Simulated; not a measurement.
# TiBr2: a trial structure relaxed, part 3 of 3

Where does this trial cell of TiBr2 go when cell and atoms are let free?

DFT PBE, scalar-relativistic, plane waves, PAW. Earlier steps stand in the parts before.

## (4) Another rough relaxation

The end of the coarse run is made exact in the group found at a tolerance of 0.06 Å and reduced to its primitive cell.

Contents of input.yaml:

```yaml
crystal:
  lattice:
    - [3.2934386588, 0.0, 0.0]
    - [0.0, 3.2934386588, 0.0]
    - [0.0, 0.0, 7.7131038802]
  atoms:
    - { symbol: Ti, position: [0.0, 0.0, 0.0], spin: 1.02 }
    - { symbol: Br, position: [0.5, 0.5, 0.2074587794] }
    - { symbol: Br, position: [0.5, 0.5, 0.7925412206] }
basis:
  ecutwfc: 420
kpoints:
  mp_grid: { grid: [6, 6, 2] }
hamiltonian:
  xc: pbe
scf:
  occupations: { method: gaussian, width: 0.1 }
  lower_state_search: "off"
output:
  forces: true
  stress: true
  eigenvalues: true
  populations: true
magnetization:
  spin_polarized: true
relax:
  adjacent_minimum: "off"
  f_tol: 0.04
  max_steps: 70
  cell: { stress_tol: 0.4 }
```

Started as:

```sh
> dft run input.yaml --threads 1 --pin off --max-ram 2560MiB --backend cpu --events-out ev --progress --plain --runs-dir out
```

The program printed, shortened:

```text
[...]
relax step   7: F+E_penalty+E_count = -8068.63164573 eV  Δ(F+E_penalty+E_count) = -1.091e-5 eV  max|allowed force component| = 2.568e-3 eV/Å  Δτ_max = 0.0000 Å  P = +0.018 GPa  Ω = 83.920 Å³  stress off target by 3.06e-2 GPa  SCF on the basis re-selected at this cell (its energy is not [...]
SCF converged after 6 iterations
[...]
    - [-1.7564489935174224e-31, -3.370458820385276e-32, 7.910565245471433]
  atoms:
    - { symbol: Ti, position: [1.7298725973725304e-36, -1.06885663100375e-35, 1.4993734497555915e-19] }
    - { symbol: Br, position: [0.5, 0.5, 0.20178737799235205] }
    - { symbol: Br, position: [0.5, 0.5, 0.7982126220076478] }
--- Löwdin populations: 3 sites ---
  site symbol       q [e]    m [muB]
     0     Ti     11.4533     0.5220
     1     Br      7.1853    -0.0166
     2     Br      7.1853    -0.0166
  spilling = 0.006774 (of n_electrons = 26.000000)
```

Wall time 28 s (1 thread of Arm Neoverse V2, shared host); peak memory 0.36 GiB.

Per atom:

```
atom  moment in the atom's sphere (μB)  Löwdin electrons
 Ti1                              0.42             11.45
 Br2                             -0.01              7.19
 Br3                             -0.01              7.19
```

The Löwdin counts miss 0.18 of the 26 electrons, which the atomic orbitals do not span, so they are no charges.

## (5) Final relaxation

The end of the coarse run is made exact in the group found at a tolerance of 0.06 Å and reduced to its primitive cell.

Contents of input.yaml:

```yaml
crystal:
  lattice:
    - [3.2570766633, 0.0, 0.0]
    - [0.0, 3.2570766633, 0.0]
    - [0.0, 0.0, 7.9105652455]
  atoms:
    - { symbol: Ti, position: [0.0, 0.0, 0.0], spin: 0.46 }
    - { symbol: Br, position: [0.5, 0.5, 0.201787378] }
    - { symbol: Br, position: [0.5, 0.5, 0.798212622] }
basis:
  ecutwfc: 420
kpoints:
  mp_grid: { grid: [14, 14, 6] }
hamiltonian:
  xc: pbe
scf:
  occupations: { method: gaussian, width: 0.1 }
output:
  forces: true
  stress: true
  eigenvalues: true
  populations: true
magnetization:
  spin_polarized: true
relax:
  adjacent_minimum: "off"
  f_tol: 0.01
  max_steps: 80
  cell: { stress_tol: 0.05 }
```

Started as:

```sh
> dft run input.yaml --threads 1 --pin off --max-ram 2560MiB --backend cpu --events-out ev --progress --plain --runs-dir out
```

The program printed:

```text
Warning: RAYON_NUM_THREADS=1 ignored (pool sized by the plan → 1); use --threads N
[... 9 set-up lines as earlier in the session ...]
Crystal: 3 atoms, lattice volume = 83.920 Å³
Basis set: ecut = 420 eV, 1651 PW (Γ), exchange–correlation on 48×48×108 points (8 copies of the dense FFT grid, shifted against one another)
Bands: 18, of which v1, the nominal top of the filled ones, is band 13 counted from 1 (12 counted from 0)
Symmetry: 16 space group operations
Space group: P4/mmm (ITA 123), of the structure as read, at distance tolerance 4.4e-5 Å
Magnetic group: BNS 123.339 (UNI 999), of the structure as read, at distance tolerance 4.4e-5 Å
k-points: 144 of 1176
[... 5 set-up lines as earlier in the session ...]
Initial density: superposition of atomic densities (chi_scale 0.1, normalization cell, long waves kept (reshape's long-wave potential 0.38 eV rms))
Starting moments: Σ|m| = 0.46 μB on 1 of 3 sites
[... 2 set-up lines as earlier in the session ...]
SCF iter   1: F=—  HF=-8070.380123 eV  |F-HF|=—  |Δ(HF+E_count)|=         —  Δρ=4.73e-2 (↑4.73e-2 ↓4.45e-2)  dr2=2.08e1  dr2_m=2.83e-2  M=0.389 μB ∫|m|=0.517 μB  β_m=0.30  ethr=3.10e-3  ⟨swp⟩=6.3  Hψ=29613  notcnv=0
Mixer restart at iter 1: flushing history
preconditioner: auto → none  [metal: Δε(μ)=0.002 eV  Ē_g=7.583 eV  σ=0.100 eV  W_gap=0.01  n_scr=16 (ndim 8)  ℏωp=17.2 eV  f_vac=0.196  D(μ)=1.89/eV (n_scr^D=8)  sad-step TF]
SCF iter   2: F=—  HF=-8070.089558 eV  |F-HF|=—  |Δ(HF+E_count)|=   2.91e-1  Δρ=2.57e-2 (↑2.57e-2 ↓2.44e-2)  dr2=9.17e0  dr2_m=2.03e-2  M=0.414 μB ∫|m|=0.509 μB  β_m=0.48  ethr=3.10e-3  ⟨swp⟩=3.0  Hψ=13240  notcnv=0  defer=114
SCF iter   3: F=—  HF=-8068.566407 eV  |F-HF|=—  |Δ(HF+E_count)|=    1.52e0  Δρ=1.31e-2 (↑1.31e-2 ↓1.14e-2)  dr2=1.27e0  dr2_m=5.56e-3  M=0.495 μB ∫|m|=0.546 μB  β_m=0.42  ethr=3.10e-3  ⟨swp⟩=3.9  Hψ=14089  notcnv=0  defer=122
SCF iter   4: F=—  HF=-8068.554490 eV  |F-HF|=—  |Δ(HF+E_count)|=   1.19e-2  Δρ=6.49e-3 (↑6.49e-3 ↓5.15e-3)  dr2=1.15e-1  dr2_m=4.55e-3  M=0.491 μB ∫|m|=0.552 μB  β_m=0.59  ethr=3.10e-3  ⟨swp⟩=2.3  Hψ=9784  notcnv=0  defer=130
SCF iter   5: F=—  HF=-8068.608519 eV  |F-HF|=—  |Δ(HF+E_count)|=         —  Δρ=2.04e-3 (↑2.04e-3 ↓1.69e-3)  dr2=3.51e-3  dr2_m=1.53e-3  M=0.500 μB ∫|m|=0.576 μB  β_m=0.59  ethr=4.41e-4  ⟨swp⟩=2.8  Hψ=11208  notcnv=0  defer=142
Mixer restart at iter 5: flushing history
SCF iter   6: F=—  HF=-8068.611745 eV  |F-HF|=—  |Δ(HF+E_count)|=   3.23e-3  Δρ=1.54e-3 (↑1.54e-3 ↓1.00e-3)  dr2=3.75e-3  dr2_m=7.49e-4  M=0.502 μB ∫|m|=0.586 μB  β_m=0.57  ethr=1.35e-5  ⟨swp⟩=2.0  Hψ=10265  notcnv=0  defer=143
SCF iter   7: F=—  HF=-8068.611580 eV  |F-HF|=—  |Δ(HF+E_count)|=   1.65e-4  Δρ=8.44e-4 (↑8.33e-4 ↓8.44e-4)  dr2=2.78e-3  dr2_m=2.74e-4  M=0.502 μB ∫|m|=0.587 μB  β_m=0.52  ethr=1.35e-5  ⟨swp⟩=2.0  Hψ=9509  notcnv=0  defer=142
SCF iter   8: F=—  HF=-8068.611728 eV  |F-HF|=—  |Δ(HF+E_count)|=   1.48e-4  Δρ=1.93e-4 (↑1.60e-4 ↓1.93e-4)  dr2=2.93e-5  dr2_m=1.97e-5  M=0.503 μB ∫|m|=0.594 μB  β_m=0.53  ethr=1.07e-5  ⟨swp⟩=2.4  Hψ=9244  notcnv=0  defer=143
SCF iter   9: F=—  HF=-8068.611742 eV  |F-HF|=—  |Δ(HF+E_count)|=   1.47e-5  Δρ=1.03e-4 (↑1.02e-4 ↓1.03e-4)  dr2=7.10e-6  dr2_m=5.75e-6  M=0.503 μB ∫|m|=0.596 μB  β_m=0.66  ethr=1.13e-7  ⟨swp⟩=2.0  Hψ=8983  notcnv=0  defer=143
SCF iter  10: F=—  HF=-8068.611752 eV  |F-HF|=—  |Δ(HF+E_count)|=   1.01e-5  Δρ=1.99e-5 (↑1.81e-5 ↓1.99e-5)  dr2=5.18e-7  dr2_m=2.08e-7  M=0.502 μB ∫|m|=0.596 μB  β_m=0.60  ethr=2.73e-8  ⟨swp⟩=2.0  Hψ=8971  notcnv=0  defer=143
SCF iter  11: F=—  HF=-8068.611752 eV  |F-HF|=—  |Δ(HF+E_count)|=   2.83e-8  Δρ=4.95e-6 (↑4.30e-6 ↓4.95e-6)  dr2=1.11e-8  dr2_m=1.33e-8  M=0.502 μB ∫|m|=0.597 μB  β_m=0.79  ethr=1.99e-9  ⟨swp⟩=2.0  Hψ=8676  notcnv=0  defer=143
SCF iter  12: F=—  HF=-8068.611752 eV  |F-HF|=—  |Δ(HF+E_count)|=   1.24e-8  Δρ=1.56e-6 (↑1.56e-6 ↓8.86e-7)  dr2=2.46e-9  dr2_m=7.85e-10  M=0.502 μB ∫|m|=0.597 μB  β_m=0.90  ethr=4.25e-11  ⟨swp⟩=2.8  Hψ=9689  notcnv=0  defer=143
SCF iter  13: F=-8068.611752 eV  HF=-8068.611752 eV  |F-HF|=7.46e-11  |Δ(HF+E_count)|=  4.76e-10  Δρ=2.21e-7 (↑2.21e-7 ↓1.68e-7)  dr2=1.01e-10  dr2_m=1.09e-11  M=0.502 μB ∫|m|=0.597 μB  ethr=9.45e-12  ⟨swp⟩=5.7  Hψ=21323  notcnv=0
SCF 1 converged in 13 iterations: F = -8068.611752 eV  dr2 = 1.01e-10
relax step   1: F+E_penalty+E_count = -8068.61175241 eV  Δ(F+E_penalty+E_count) = +0.000e0 eV  max|allowed force component| = 3.215e-3 eV/Å  Δτ_max = 0.0000 Å  P = +0.040 GPa  Ω = 83.920 Å³  (13 SCF iters, dr2 threshold 1.00e-7 eV, accepted)
Crystal: 3 atoms, lattice volume = 83.990 Å³
Initial density: handed on by an earlier stage of this run
Starting moments: Σ|m| = 0.46 μB on 1 of 3 sites; this step starts from the density that it was given
Initial wavefunctions: those handed on with the density
iter 1 solved again at ethr=8.25e-8 eV; its pass at ethr=3.10e-3 eV (dr2=2.14e-5 eV) is discarded
SCF iter   1: F=—  HF=-8068.611755 eV  |F-HF|=—  |Δ(HF+E_count)|=         —  Δρ=5.64e-5 (↑5.64e-5 ↓3.82e-5)  dr2=1.75e-5  dr2_m=4.65e-7  M=0.503 μB ∫|m|=0.597 μB  β_m=0.65  ethr=8.25e-8  ⟨swp⟩=3.0  Hψ=32957  notcnv=0
preconditioner: auto → none  [insulator: Δε(μ)=0.186 eV  Ē_g=8.688 eV  σ=0.100 eV  W_gap=0.81  n_scr=16 (ndim 8)  ℏωp=17.2 eV  f_vac=0.214  D(μ)=0.30/eV (n_scr^D=2)  ε∞_Penn≈4.9]
SCF iter   2: F=—  HF=-8068.611761 eV  |F-HF|=—  |Δ(HF+E_count)|=   5.90e-6  Δρ=3.92e-5 (↑3.92e-5 ↓3.26e-5)  dr2=1.72e-5  dr2_m=1.05e-7  M=0.503 μB ∫|m|=0.597 μB  β_m=0.33  ethr=6.75e-8  ⟨swp⟩=2.1  Hψ=7341  notcnv=0
SCF iter   3: F=—  HF=-8068.611756 eV  |F-HF|=—  |Δ(HF+E_count)|=   5.64e-6  Δρ=2.29e-5 (↑2.29e-5 ↓1.45e-5)  dr2=4.33e-7  dr2_m=1.16e-7  M=0.503 μB ∫|m|=0.597 μB  β_m=0.48  ethr=6.61e-8  ⟨swp⟩=2.0  Hψ=7113  notcnv=0
SCF iter   4: F=—  HF=-8068.611757 eV  |F-HF|=—  |Δ(HF+E_count)|=   1.40e-6  Δρ=6.30e-6 (↑6.30e-6 ↓4.66e-6)  dr2=3.76e-8  dr2_m=1.39e-8  M=0.503 μB ∫|m|=0.597 μB  β_m=0.55  ethr=1.67e-9  ⟨swp⟩=2.0  Hψ=8383  notcnv=0
SCF iter   5: F=—  HF=-8068.611757 eV  |F-HF|=—  |Δ(HF+E_count)|=   2.29e-7  Δρ=1.93e-6 (↑1.87e-6 ↓1.93e-6)  dr2=7.54e-9  dr2_m=1.62e-9  M=0.503 μB ∫|m|=0.597 μB  β_m=0.72  ethr=1.45e-10  ⟨swp⟩=2.2  Hψ=8840  notcnv=0
SCF iter   6: F=-8068.611757 eV  HF=-8068.611757 eV  |F-HF|=1.19e-10  |Δ(HF+E_count)|=   3.46e-8  Δρ=4.73e-7 (↑4.37e-7 ↓4.73e-7)  dr2=4.03e-10  dr2_m=6.04e-11  M=0.503 μB ∫|m|=0.597 μB  ethr=2.90e-11  ⟨swp⟩=3.0  Hψ=20728  notcnv=0
SCF 2 converged in 6 iterations: F = -8068.611757 eV  dr2 = 4.03e-10
relax step   2: F+E_penalty+E_count = -8068.61175717 eV  Δ(F+E_penalty+E_count) = -4.759e-6 eV  max|allowed force component| = 5.467e-3 eV/Å  Δτ_max = 0.0005 Å  P = -0.023 GPa  Ω = 83.990 Å³  energy of the carried Pulay correction = -5.551e-6 eV  (6 SCF iters, dr2 threshold 9.14e-9 eV, accepted)
Initial wavefunctions: pseudopotential atomic-orbital guess (no wavefunctions were taken with the density)
iter 1 solved again at ethr=1.67e-7 eV; its pass at ethr=3.10e-3 eV (dr2=4.35e-5 eV) is discarded
SCF iter   1: F=—  HF=-8068.611690 eV  |F-HF|=—  |Δ(HF+E_count)|=         —  Δρ=1.42e-5 (↑1.22e-5 ↓1.42e-5)  dr2=1.24e-8  dr2_m=1.78e-9  M=0.503 μB ∫|m|=0.597 μB  β_m=0.65  ethr=1.67e-7  ⟨swp⟩=4.2  Hψ=46790  notcnv=0
eigensolver tolerance schedule: the retry pair's looser diagonalisation over-reported the residual by 3508.17 of it (diagonalisation noise at 0.23 of the residual, at the tolerance the schedule requests for it); recorded, not acted on — ethr = c·dr2/N_el stays at c = 1.0e-1
preconditioner: auto → none  [insulator: Δε(μ)=0.186 eV  Ē_g=8.689 eV  σ=0.100 eV  W_gap=0.81  n_scr=16 (ndim 8)  ℏωp=17.2 eV  f_vac=0.214  D(μ)=0.30/eV (n_scr^D=2)  ε∞_Penn≈4.9]
SCF iter   2: F=—  HF=-8068.611755 eV  |F-HF|=—  |Δ(HF+E_count)|=   6.52e-5  Δρ=4.96e-6 (↑4.27e-6 ↓4.96e-6)  dr2=1.76e-9  dr2_m=1.95e-10  M=0.503 μB ∫|m|=0.597 μB  β_m=0.62  ethr=4.77e-11  ⟨swp⟩=3.8  Hψ=12207  notcnv=0
SCF iter   3: F=—  HF=-8068.611763 eV  |F-HF|=—  |Δ(HF+E_count)|=   8.44e-6  Δρ=5.66e-7 (↑5.24e-7 ↓5.66e-7)  dr2=7.64e-10  dr2_m=3.98e-12  M=0.503 μB ∫|m|=0.597 μB  β_m=0.51  ethr=6.76e-12  ⟨swp⟩=3.2  Hψ=10051  notcnv=0
SCF iter   4: F=—  HF=-8068.611763 eV  |F-HF|=—  |Δ(HF+E_count)|=   1.06e-7  Δρ=1.23e-7 (↑9.95e-8 ↓1.23e-7)  dr2=1.64e-11  dr2_m=7.63e-13  M=0.503 μB ∫|m|=0.597 μB  β_m=0.51  ethr=2.94e-12  ⟨swp⟩=2.0  Hψ=7146  notcnv=0
SCF iter   5: F=-8068.611763 eV  HF=-8068.611763 eV  |F-HF|=7.00e-11  |Δ(HF+E_count)|=   4.35e-9  Δρ=3.19e-8 (↑2.47e-8 ↓3.19e-8)  dr2=2.24e-12  dr2_m=1.85e-13  M=0.503 μB ∫|m|=0.597 μB  ethr=1.00e-12  ⟨swp⟩=5.9  Hψ=26227  notcnv=0
SCF 3 converged in 5 iterations: F = -8068.611763 eV  dr2 = 2.24e-12
relax step   3: F+E_penalty+E_count = -8068.61176325 eV  Δ(F+E_penalty+E_count) = -6.079e-6 eV  max|allowed force component| = 5.468e-3 eV/Å  Δτ_max = 0.0000 Å  P = -0.024 GPa  Ω = 83.990 Å³  stress off target by 4.14e-2 GPa  SCF on the basis re-selected at this cell (its energy is not comparable with the rows above)  (5 SCF iters)
basis re-selected at this cell: Δ(F+E_penalty+E_count) = -6.079e-6 eV, ΔP = -0.000 GPa vs the last step (what re-selecting the basis moved, of the pressure what is left beyond the Pulay correction that the steps carried, after the strain that the cell walked since its last selection, with what the two solves' SCF thresholds leave and, on support functions, any second-order correction that the steps lacked; it is no measure of the basis error at this ecutwfc). This SCF's stress stands 4.14e-2 GPa from its target on what of the cell is left free (relax.cell.stress_tol is 5.00e-2 GPa) and its largest allowed force component is 5.47e-3 eV/Å (relax.f_tol is 1.00e-2 eV/Å): within both
SCF converged after 5 iterations
Magnetization: 0.5026 μB (13.2513 up, 12.7487 down)
Absolute magnetization: 0.6014 μB (∫|ρ↑−ρ↓|, with the PAW one-centre terms)
Spin contamination: 0.0503 ħ² per cell (⟨S²⟩ above its minimum at these occupations)
Per-site moments (μB) at R_I (Å): [(0.42090485619760193, 1.1563700898129934), (-0.01014830030650304, 1.1563700898129934), (-0.010148300306503022, 1.1563700898129934)]
Free energy (F): -8068.611763 eV
Harris-Foulkes:  -8068.611763 eV  (|F-HF|=7.00e-11)
Internal energy: -8068.610259 eV  (E = F + TS)
E sigma→0 (E₀):  -8068.611011 eV
Entropy (-TS):   -0.001504 eV (-0.501 meV/atom)
Fermi energy:    6.563618 eV
--- Per-component energies (eV) ---
  E_band       = -277.924381
  E_kinetic    = 539.570991
  E_local      = -2706.614490  (includes V_loc(G=0)·N_el)
  E_nonlocal   = 151.634395
  E_hartree    = 1130.896556
  E_xc         = -626.222887
  E_vxc        = -328.919716  (∫ρ·V_xc dr)
  E_paw        = -5542.022920  (= ΣΔE_a)
  E_vpaw       = -195.388735  (= ΣTr[D̂ρ^β])
  E_aug_tail   = 0.000118  (compensation charges beyond the density's cutoff)
  E_ewald      = -1015.852023
  E_smearing   = -0.001504  (= −TS)
  E_closure    = 0.000000  (closes the sum)
  Σ components = -8068.611763   (vs F -8068.611763, Δ=0.00e0)
--- Forces (eV/Å), atoms counted from 1 ---
  atom   1  Ti     0.00000000     0.00000000     0.00000000
  atom   2  Br     0.00000000     0.00000000     0.00546827
  atom   3  Br     0.00000000     0.00000000    -0.00546827
  max |Σ_I F_I| component: 9.86e-32 eV/Å
--- Stress (GPa, compression-positive) ---
       -0.041382       0.000000       0.000000
        0.000000      -0.041382       0.000000
        0.000000       0.000000       0.012128
  P = ⅓ Tr σ = -0.0235 GPa (-0.235 kbar)
--- Band table (eV; the first three rows and the last of 288) ---
  k-point 0 ↑: bands = ["-51.5148", "-27.9717", "-27.6467", "-27.6467", "-11.0461", "-10.4134", "-0.5300", "2.6220", "3.2369", "3.2369", "3.4444", "3.4444", "4.8009", "5.8674", "7.2595", "8.1236", "8.1236", "8.4474"]
  k-point 1 ↑: bands = ["-51.5148", "-27.9717", "-27.6467", "-27.6467", "-11.0441", "-10.4161", "-0.5004", "2.5368", "3.2354", "3.2354", "3.4462", "3.4462", "4.8009", "5.8887", "7.2595", "8.1221", "8.1221", "8.6173"]
  k-point 2 ↑: bands = ["-51.5148", "-27.9717", "-27.6467", "-27.6467", "-11.0401", "-10.4215", "-0.4378", "2.3700", "3.2325", "3.2325", "3.4496", "3.4496", "4.8010", "5.9249", "7.2595", "8.1190", "8.1190", "9.0375"]
  k-point 143 ↓: bands = ["-51.0989", "-27.5289", "-27.5289", "-27.2082", "-9.7052", "-9.1814", "0.2095", "0.2095", "0.2436", "0.2436", "1.0031", "3.6776", "6.7562", "7.8751", "7.8751", "8.2088", "8.4860", "9.8087"]
--- Relaxed structure (2 steps of the walk, 2 accepted, 1 SCFs on fresh bases) ---
  F+E_penalty+E_count = -8068.61176325 eV   max|allowed force component| = 5.468e-3 eV/Å   (the final SCF, on the basis selected at the relaxed cell)
  cell:  # Å, volume = 83.9902 Å³
    - [3.2594063890990927, 3.581959317249234e-35, 0.0]
    - [3.581959317249234e-35, 3.2594063890990927, 0.0]
    - [0.0, 0.0, 7.905907613432636]
  atoms:
    - { symbol: Ti, position: [-5.389510529510875e-37, 1.3473776323777185e-37, 4.568582812301826e-21] }
    - { symbol: Br, position: [0.5, 0.5, 0.20185573104438242] }
    - { symbol: Br, position: [0.5, 0.5, 0.7981442689556175] }
--- Löwdin populations: 3 sites ---
  site symbol       q [e]    m [muB]
     0     Ti     11.4521     0.5247
     1     Br      7.1854    -0.0163
     2     Br      7.1854    -0.0163
  spilling = 0.006814 (of n_electrons = 26.000000)
```

It took 74 s on 1 thread of Arm Neoverse V2, shared host; peak memory 0.61 GiB.

Step by step:

| step | energy from step 1 (eV/cell) | largest force component (eV/Å) | pressure (GPa) | volume (Å³) |
| --- | --- | --- | --- | --- |
| 1 | 0.0000 | 0.0032 | 0.04 | 83.92 |
| 2 | 0.0000 | 0.0055 | -0.02 | 83.99 |
| 3 | 0.0000 | 0.0055 | -0.02 | 83.99 |

Step 1 is the start. Step 3 repeats the geometry before it on a plane-wave basis chosen anew for that cell, so its energy need not be comparable with the rows above.

|  | before | after | change |
| --- | --- | --- | --- |
| a (Å) | 3.257 | 3.259 | +0.1 % |
| b (Å) | 3.257 | 3.259 | +0.1 % |
| c (Å) | 7.911 | 7.906 | -0.1 % |
| volume (Å³/atom) | 27.97 | 28.00 | +0.1 % |
| shortest distance (Å) | 2.802 | 2.803 | 0.0 % |
| space group (0.01 Å) | P4/mmm | P4/mmm | same |

Forces and stress were held to the start's 16 operations: a distortion of lower symmetry was not tested.

Site by site:

```
atom  moment in the atom's sphere (μB)  Löwdin electrons
 Ti1                              0.42             11.45
 Br2                             -0.01              7.19
 Br3                             -0.01              7.19
```

The Löwdin counts miss 0.18 of the 26 electrons, which the atomic orbitals do not span, so they are no charges.

## (6) Summary of results

The summary covers parts 1 to 3.

| quantity | value |
| --- | --- |
| symmetry at the end (tolerance 0.05 Å) | space group P4/mmm (No. 123) |
| conventional cell | a = 3.259 Å, b = 3.259 Å, c = 7.906 Å, α = 90.00°, β = 90.00°, γ = 90.00° |
| volume | 28.00 Å³/atom |
| energy over the elements | -0.86 eV/atom |
| gap on the mesh | none (metal) |
| total moment | 0.50 μB/cell |

**Reading.** The symmetry goes from space group P4mm (No. 99) to space group P4/mmm (No. 123), at nearly the size of the first guess. It lies below the elements, which doesn't yet make it stable: competing phases were not computed in this session. No finished test with a distortion of lower symmetry is shown, so the end may be a saddle point. Where a structure here is layered, its layers are held mostly by dispersion, which this level lacks, so their spacing and the stiffness across them are unreliable there. Where forces pass 15 eV/Å atoms stand far too close, the PAW spheres overlap strongly and those numbers are rough. Other magnetic orders were not searched.
